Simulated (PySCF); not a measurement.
# B, B⁺: excitation energies in x2c-TZVPPall, part 2 of 4

Aim: the excitation energy of boron from differences of total energies, at each level of theory, and how far each lands from the tabulated value where there is one.

PySCF 2.14.0; x2c-TZVPPall, the spin-free X2C one-electron Hamiltonian (Gaussian nucleus). The scripts are equivalent inputs of a driver's runs. Earlier steps stand in the parts before.

## 4. B⁺ [He] 2p2, method by method

Level: UHF.

The input, input.py:

```python
from pyscf import gto, scf, dft, mp, cc
import basis_set_exchange as bse
mol = gto.M(atom="B 0 0 0", charge=1, spin=2, symmetry="D2h",
            basis=gto.basis.parse(bse.get_basis("x2c-TZVPPall", elements=["B"], fmt="nwchem")),
            nucmod="G")
mf = scf.UHF(mol).sfx2c1e()
mf.irrep_nelec = {'Ag': (1, 1), 'B1u': (1, 0), 'B2u': (1, 0)}
mf.kernel()
```

The log of the run:

```text
damping factor = 0
level_shift factor = 0
DIIS = <class 'pyscf.scf.diis.CDIIS'>
diis_start_cycle = 1
diis_space = 10
diis_damp = 0
SCF conv_tol = 1e-09
SCF conv_tol_grad = None
number electrons alpha = 3  beta = 1
cycle= 1 E= -23.8410432299431  delta_E= -4.05e-05  |g|= 0.0014  |ddm|= 0.00222
cycle= 2 E= -23.8410434542184  delta_E= -2.24e-07  |g|= 0.000107  |ddm|= 0.000187
cycle= 3 E= -23.8410434558541  delta_E= -1.64e-09  |g|= 4.46e-06  |ddm|= 2.88e-05
cycle= 4 E= -23.84104345587  delta_E= -1.59e-11  |g|= 2.57e-07  |ddm|= 5.92e-06
converged SCF energy = -23.84104345587  <S^2> = 2.0000771  2S+1 = 3.0000514
```

It used 0.18 s of CPU time after the integrals (shared host).

The occupied shells:

```tsv
shell	electrons	mean orbital energy (eV)	spread (eV)	rms radius (bohr)
1s α	1	-222.79	0	0.380
1s β	1	-221.85	0	0.380
2p α	2	-18.993	0	2.02
```

⟨S²⟩ = 2.000, ⟨L²⟩ = 2.00.

Spin-orbit constants on these orbitals (cm⁻¹; bare nucleus, screened nucleus, mean field): 2p 32.68, 19.61, 15.11. To first order in LS coupling the lowest level has J = 0 and lies 0.00187 eV below the centre of the term.

Level: LDA.

input.py, as changed from the run before:

```diff
@@ -5,3 +5,3 @@
             nucmod="G")
-mf = scf.UHF(mol).sfx2c1e()
+mf = dft.UKS(mol, xc="LDA,VWN").sfx2c1e()
 mf.irrep_nelec = {'Ag': (1, 1), 'B1u': (1, 0), 'B2u': (1, 0)}
```

The log of the run:

```text
damping factor = 0
level_shift factor = 0
DIIS = <class 'pyscf.scf.diis.CDIIS'>
diis_start_cycle = 1
diis_space = 10
diis_damp = 0
SCF conv_tol = 1e-09
SCF conv_tol_grad = None
number electrons alpha = 3  beta = 1
XC functionals = LDA,VWN
    P. A. M. Dirac.,  Math. Proc. Cambridge Philos. Soc. 26, 376 (1930)
    F. Bloch.,  Z. Phys. 57, 545 (1929)
    S. H. Vosko, L. Wilk, and M. Nusair.,  Can. J. Phys. 58, 1200 (1980)
cycle= 1 E= -23.6764687539305  delta_E= -0.00273  |g|= 0.0182  |ddm|= 0.0677
cycle= 2 E= -23.676498393441  delta_E= -2.96e-05  |g|= 0.00181  |ddm|= 0.00722
cycle= 3 E= -23.676499092262  delta_E= -6.99e-07  |g|= 0.000131  |ddm|= 0.00137
cycle= 4 E= -23.6764991048215  delta_E= -1.26e-08  |g|= 4.03e-06  |ddm|= 0.000177
cycle= 5 E= -23.676499104833  delta_E= -1.15e-11  |g|= 1.31e-08  |ddm|= 6.21e-06
converged SCF energy = -23.676499104833  <S^2> = 2.000026  2S+1 = 3.0000173
```

CPU time 0.05 s on a shared host, the integrals not counted.

Level: PBE.

input.py, as changed from the run before:

```diff
@@ -5,3 +5,3 @@
             nucmod="G")
-mf = dft.UKS(mol, xc="LDA,VWN").sfx2c1e()
+mf = dft.UKS(mol, xc="PBE").sfx2c1e()
 mf.irrep_nelec = {'Ag': (1, 1), 'B1u': (1, 0), 'B2u': (1, 0)}
```

The log of the run:

```text
damping factor = 0
level_shift factor = 0
DIIS = <class 'pyscf.scf.diis.CDIIS'>
diis_start_cycle = 1
diis_space = 10
diis_damp = 0
SCF conv_tol = 1e-09
SCF conv_tol_grad = None
number electrons alpha = 3  beta = 1
XC functionals = PBE
    J. P. Perdew, K. Burke, and M. Ernzerhof.,  Phys. Rev. Lett. 77, 3865 (1996)
    J. P. Perdew, K. Burke, and M. Ernzerhof.,  Phys. Rev. Lett. 78, 1396 (1997)
    J. P. Perdew, K. Burke, and M. Ernzerhof.,  Phys. Rev. Lett. 77, 3865 (1996)
    J. P. Perdew, K. Burke, and M. Ernzerhof.,  Phys. Rev. Lett. 78, 1396 (1997)
cycle= 1 E= -23.9305699715806  delta_E= -0.0015  |g|= 0.00482  |ddm|= 0.0657
cycle= 2 E= -23.9305920845713  delta_E= -2.21e-05  |g|= 0.00137  |ddm|= 0.0095
cycle= 3 E= -23.9305936526043  delta_E= -1.57e-06  |g|= 9.77e-05  |ddm|= 0.00197
cycle= 4 E= -23.9305936548006  delta_E= -2.2e-09  |g|= 5.32e-06  |ddm|= 5.35e-05
cycle= 5 E= -23.9305936548196  delta_E= -1.91e-11  |g|= 9.21e-08  |ddm|= 5.88e-06
converged SCF energy = -23.9305936548196  <S^2> = 2.0000176  2S+1 = 3.0000117
```

It used 0.08 s of CPU time after the integrals (shared host).

Level: PBE0.

input.py, as changed from the run before:

```diff
@@ -5,3 +5,3 @@
             nucmod="G")
-mf = dft.UKS(mol, xc="PBE").sfx2c1e()
+mf = dft.UKS(mol, xc="PBE0").sfx2c1e()
 mf.irrep_nelec = {'Ag': (1, 1), 'B1u': (1, 0), 'B2u': (1, 0)}
```

The log of the run:

```text
damping factor = 0
level_shift factor = 0
DIIS = <class 'pyscf.scf.diis.CDIIS'>
diis_start_cycle = 1
diis_space = 10
diis_damp = 0
SCF conv_tol = 1e-09
SCF conv_tol_grad = None
number electrons alpha = 3  beta = 1
XC functionals = PBE0
    C. Adamo and V. Barone.,  J. Chem. Phys. 110, 6158 (1999)
    M. Ernzerhof and G. E. Scuseria.,  J. Chem. Phys. 110, 5029 (1999)
cycle= 1 E= -23.9246095883726  delta_E= -0.000893  |g|= 0.00344  |ddm|= 0.0456
cycle= 2 E= -23.9246135796041  delta_E= -3.99e-06  |g|= 0.000339  |ddm|= 0.00294
cycle= 3 E= -23.9246136220647  delta_E= -4.25e-08  |g|= 4.29e-05  |ddm|= 0.000356
cycle= 4 E= -23.9246136225772  delta_E= -5.13e-10  |g|= 2.16e-06  |ddm|= 3.03e-05
converged SCF energy = -23.9246136225772  <S^2> = 2.0000266  2S+1 = 3.0000178
```

It used 0.07 s of CPU time after the integrals (shared host).

Level: r2SCAN.

input.py, as changed from the run before:

```diff
@@ -5,3 +5,3 @@
             nucmod="G")
-mf = dft.UKS(mol, xc="PBE0").sfx2c1e()
+mf = dft.UKS(mol, xc="R2SCAN").sfx2c1e()
 mf.irrep_nelec = {'Ag': (1, 1), 'B1u': (1, 0), 'B2u': (1, 0)}
```

The log of the run:

```text
damping factor = 0
level_shift factor = 0
DIIS = <class 'pyscf.scf.diis.CDIIS'>
diis_start_cycle = 1
diis_space = 10
diis_damp = 0
SCF conv_tol = 1e-09
SCF conv_tol_grad = None
number electrons alpha = 3  beta = 1
XC functionals = R2SCAN
    J. W. Furness, A. D. Kaplan, J. Ning, J. P. Perdew, and J. Sun.,  J. Phys. Chem. Lett. 11, 8208-8215 (2020)
    J. W. Furness, A. D. Kaplan, J. Ning, J. P. Perdew, and J. Sun.,  J. Phys. Chem. Lett. 11, 9248-9248 (2020)
    J. W. Furness, A. D. Kaplan, J. Ning, J. P. Perdew, and J. Sun.,  J. Phys. Chem. Lett. 11, 8208-8215 (2020)
    J. W. Furness, A. D. Kaplan, J. Ning, J. P. Perdew, and J. Sun.,  J. Phys. Chem. Lett. 11, 9248-9248 (2020)
cycle= 1 E= -23.9497046775409  delta_E= -0.00112  |g|= 0.00522  |ddm|= 0.0455
cycle= 2 E= -23.9497142725832  delta_E= -9.6e-06  |g|= 0.000745  |ddm|= 0.00407
cycle= 3 E= -23.9497144336271  delta_E= -1.61e-07  |g|= 0.0001  |ddm|= 0.000606
cycle= 4 E= -23.9497144364384  delta_E= -2.81e-09  |g|= 2.99e-06  |ddm|= 6.38e-05
cycle= 5 E= -23.949714436444  delta_E= -5.67e-12  |g|= 2.03e-07  |ddm|= 2.97e-06
converged SCF energy = -23.949714436444  <S^2> = 2.0000534  2S+1 = 3.0000356
```

CPU time 0.16 s on a shared host, the integrals not counted.

Level: M06-L.

input.py, as changed from the run before:

```diff
@@ -5,3 +5,3 @@
             nucmod="G")
-mf = dft.UKS(mol, xc="R2SCAN").sfx2c1e()
+mf = dft.UKS(mol, xc="M06L").sfx2c1e()
 mf.irrep_nelec = {'Ag': (1, 1), 'B1u': (1, 0), 'B2u': (1, 0)}
```

The log of the run:

```text
damping factor = 0
level_shift factor = 0
DIIS = <class 'pyscf.scf.diis.CDIIS'>
diis_start_cycle = 1
diis_space = 10
diis_damp = 0
SCF conv_tol = 1e-09
SCF conv_tol_grad = None
number electrons alpha = 3  beta = 1
XC functionals = M06L
    Y. Zhao and D. G. Truhlar.,  J. Chem. Phys. 125, 194101 (2006)
    Y. Zhao and D. G. Truhlar.,  J. Chem. Phys. 125, 194101 (2006)
    Y. Zhao and D. G. Truhlar.,  Theor. Chem. Acc. 120, 215 (2008)
cycle= 1 E= -23.9665257879742  delta_E= -0.00101  |g|= 0.00505  |ddm|= 0.0488
cycle= 2 E= -23.9665405793063  delta_E= -1.48e-05  |g|= 0.000778  |ddm|= 0.00503
cycle= 3 E= -23.966540906377  delta_E= -3.27e-07  |g|= 0.000122  |ddm|= 0.000693
cycle= 4 E= -23.9665409131511  delta_E= -6.77e-09  |g|= 3e-06  |ddm|= 9.89e-05
cycle= 5 E= -23.9665409131571  delta_E= -6.05e-12  |g|= 2.32e-07  |ddm|= 4.85e-06
converged SCF energy = -23.9665409131571  <S^2> = 2.0001526  2S+1 = 3.0001017
```

CPU time 0.17 s on a shared host, the integrals not counted.

Level: B2PLYP.

input.py, as changed from the run before:

```diff
@@ -5,3 +5,3 @@
             nucmod="G")
-mf = dft.UKS(mol, xc="M06L").sfx2c1e()
+mf = dft.UKS(mol, xc="0.53*HF + 0.47*B88, 0.73*LYP").sfx2c1e()
 mf.irrep_nelec = {'Ag': (1, 1), 'B1u': (1, 0), 'B2u': (1, 0)}
```

The log of the run:

```text
damping factor = 0
level_shift factor = 0
DIIS = <class 'pyscf.scf.diis.CDIIS'>
diis_start_cycle = 1
diis_space = 10
diis_damp = 0
SCF conv_tol = 1e-09
SCF conv_tol_grad = None
number electrons alpha = 3  beta = 1
XC functionals = 0.53*HF + 0.47*B88, 0.73*LYP
    A. D. Becke.,  Phys. Rev. A 38, 3098 (1988)
    C. Lee, W. Yang, and R. G. Parr.,  Phys. Rev. B 37, 785 (1988)
    B. Miehlich, A. Savin, H. Stoll, and H. Preuss.,  Chem. Phys. Lett. 157, 200 (1989)
cycle= 1 E= -23.9198768137667  delta_E= -0.000561  |g|= 0.00373  |ddm|= 0.036
cycle= 2 E= -23.9198804453812  delta_E= -3.63e-06  |g|= 0.00031  |ddm|= 0.00293
cycle= 3 E= -23.9198804834382  delta_E= -3.81e-08  |g|= 1.46e-05  |ddm|= 0.000384
cycle= 4 E= -23.9198804836265  delta_E= -1.88e-10  |g|= 1.57e-06  |ddm|= 2.91e-05
converged SCF energy = -23.9198804836265  <S^2> = 2.0000314  2S+1 = 3.0000209
```

It used 0.08 s of CPU time after the integrals (shared host).

Script and log cover the SCF part. The PT2 part, added by the driver, -0.00769 hartree before scaling by 0.27, brings the total to -23.921957 hartree.

Level: TPSSh.

input.py, as changed from the run before:

```diff
@@ -5,3 +5,3 @@
             nucmod="G")
-mf = dft.UKS(mol, xc="0.53*HF + 0.47*B88, 0.73*LYP").sfx2c1e()
+mf = dft.UKS(mol, xc="TPSSH").sfx2c1e()
 mf.irrep_nelec = {'Ag': (1, 1), 'B1u': (1, 0), 'B2u': (1, 0)}
```

The log of the run:

```text
damping factor = 0
level_shift factor = 0
DIIS = <class 'pyscf.scf.diis.CDIIS'>
diis_start_cycle = 1
diis_space = 10
diis_damp = 0
SCF conv_tol = 1e-09
SCF conv_tol_grad = None
number electrons alpha = 3  beta = 1
XC functionals = TPSSH
    V. N. Staroverov, G. E. Scuseria, J. Tao, and J. P. Perdew.,  J. Chem. Phys. 119, 12129 (2003)
cycle= 1 E= -23.9656406418895  delta_E= -0.000926  |g|= 0.00438  |ddm|= 0.0462
cycle= 2 E= -23.9656505153605  delta_E= -9.87e-06  |g|= 0.00076  |ddm|= 0.005
cycle= 3 E= -23.9656507264447  delta_E= -2.11e-07  |g|= 6.28e-05  |ddm|= 0.000668
cycle= 4 E= -23.9656507281693  delta_E= -1.72e-09  |g|= 2.48e-06  |ddm|= 4.4e-05
cycle= 5 E= -23.9656507281731  delta_E= -3.77e-12  |g|= 1.33e-07  |ddm|= 2.83e-06
converged SCF energy = -23.9656507281731  <S^2> = 2.0000285  2S+1 = 3.000019
```

It used 0.19 s of CPU time after the integrals (shared host).

Level: PW91.

input.py, as changed from the run before:

```diff
@@ -5,3 +5,3 @@
             nucmod="G")
-mf = dft.UKS(mol, xc="TPSSH").sfx2c1e()
+mf = dft.UKS(mol, xc="PW91,PW91").sfx2c1e()
 mf.irrep_nelec = {'Ag': (1, 1), 'B1u': (1, 0), 'B2u': (1, 0)}
```

The log of the run:

```text
damping factor = 0
level_shift factor = 0
DIIS = <class 'pyscf.scf.diis.CDIIS'>
diis_start_cycle = 1
diis_space = 10
diis_damp = 0
SCF conv_tol = 1e-09
SCF conv_tol_grad = None
number electrons alpha = 3  beta = 1
XC functionals = PW91,PW91
    J. P. Perdew. In P. Ziesche and H. Eschrig, editors, Proceedings of the 75. WE-Heraeus-Seminar and 21st Annual International Symposium on Electronic Structure of Solids, 11. Berlin, 1991. Akademie Verlag.
    J. P. Perdew, J. A. Chevary, S. H. Vosko, K. A. Jackson, M. R. Pederson, D. J. Singh, and C. Fiolhais.,  Phys. Rev. B 46, 6671 (1992)
    J. P. Perdew, J. A. Chevary, S. H. Vosko, K. A. Jackson, M. R. Pederson, D. J. Singh, and C. Fiolhais.,  Phys. Rev. B 48, 4978 (1993)
    J. P. Perdew. In P. Ziesche and H. Eschrig, editors, Proceedings of the 75. WE-Heraeus-Seminar and 21st Annual International Symposium on Electronic Structure of Solids, 11. Berlin, 1991. Akademie Verlag.
    J. P. Perdew, J. A. Chevary, S. H. Vosko, K. A. Jackson, M. R. Pederson, D. J. Singh, and C. Fiolhais.,  Phys. Rev. B 46, 6671 (1992)
    J. P. Perdew, J. A. Chevary, S. H. Vosko, K. A. Jackson, M. R. Pederson, D. J. Singh, and C. Fiolhais.,  Phys. Rev. B 48, 4978 (1993)
cycle= 1 E= -23.9535615240306  delta_E= -0.00168  |g|= 0.00556  |ddm|= 0.0727
cycle= 2 E= -23.9535903648732  delta_E= -2.88e-05  |g|= 0.00167  |ddm|= 0.0109
cycle= 3 E= -23.9535925170694  delta_E= -2.15e-06  |g|= 7.51e-05  |ddm|= 0.00226
cycle= 4 E= -23.9535925180614  delta_E= -9.92e-10  |g|= 5.66e-06  |ddm|= 2.38e-05
converged SCF energy = -23.9535925180614  <S^2> = 2.0000166  2S+1 = 3.0000111
```

It used 0.08 s of CPU time after the integrals (shared host).

## 5. B⁺ [He] 2p2, continued

Level: ROHF.

The log of the run:

```text
damping factor = 0
level_shift factor = 0
DIIS = <class 'pyscf.scf.diis.CDIIS'>
diis_start_cycle = 1
diis_space = 10
diis_damp = 0
SCF conv_tol = 1e-09
SCF conv_tol_grad = None
irrep_nelec {'Ag': (1, 1), 'B1g': (0, 0), 'B2g': (0, 0), 'B3g': (0, 0), 'Au': (0, 0), 'B1u': (1, 0), 'B2u': (1, 0), 'B3u': (0, 0)}
HOMO (B1u) = -0.414566250621782  LUMO (Ag) = -0.491378449619813
cycle= 1 E= -23.840762783435  delta_E= 0.000281  |g|= 0.00192  |ddm|= 0.0107
HOMO (B1u) = -0.414565861528582  LUMO (Ag) = -0.491013724830303
cycle= 2 E= -23.8407632159199  delta_E= -4.32e-07  |g|= 0.000225  |ddm|= 0.00073
HOMO (B1u) = -0.414744144789574  LUMO (Ag) = -0.491157967440252
cycle= 3 E= -23.8407632211529  delta_E= -5.23e-09  |g|= 8.07e-06  |ddm|= 0.000155
HOMO (B1u) = -0.414724718089654  LUMO (Ag) = -0.491143155878282
cycle= 4 E= -23.8407632212444  delta_E= -9.15e-11  |g|= 1.26e-06  |ddm|= 2.76e-05
converged SCF energy = -23.8407632212444
```

CPU time 0.01 s on a shared host, the integrals not counted.

Restricted open-shell Hartree-Fock on the same occupation, started from the unrestricted density.

Level: MP2 (valence).

input.py, as its differences from that of step 4:

```diff
@@ -5,4 +5,5 @@
             nucmod="G")
-mf = dft.UKS(mol, xc="PW91,PW91").sfx2c1e()
+mf = scf.UHF(mol).sfx2c1e()
 mf.irrep_nelec = {'Ag': (1, 1), 'B1u': (1, 0), 'B2u': (1, 0)}
 mf.kernel()
+mp.UMP2(mf, frozen=1).kernel()
```

No log was kept for this step.

With 2 electrons correlated, the MP2 correlation energy is -0.00658 hartree (-0.00658 same spin, 0.00000 opposite spin); the SCS form gives -0.00219. Largest pairs of shells: 2p-2p -0.0066.

Level: MP2 (valence and next inner shell).

input.py, as changed from the run before:

```diff
@@ -8,2 +8,2 @@
 mf.kernel()
-mp.UMP2(mf, frozen=1).kernel()
+mp.UMP2(mf, frozen=0).kernel()
```

The driver printed no log here.

With 4 electrons correlated, the MP2 correlation energy is -0.02251 hartree (-0.00766 same spin, -0.01485 opposite spin); the SCS form gives -0.02038. Largest pairs of shells: 1s-1s -0.0135, 2p-2p -0.0066, 1s-2p -0.0024.

Radial density 4πr²ρ of B⁺ at UHF:

```tsv
r (bohr)	density	spin density
0.00489	0.0201	0.000
0.00823	0.0551	0.000
0.0138	0.146	-0.001
0.0233	0.375	-0.002
0.0392	0.903	-0.005
0.0659	1.96	-0.009
0.111	3.58	-0.013
0.186	4.90	0.000
0.313	4.26	0.076
0.527	1.97	0.309
0.887	0.945	0.756
1.49	1.01	1.011
2.51	0.504	0.504
4.22	0.0492	0.049
7.10	0.000391	0.000
```

(Part 2 of 4 ends here.)
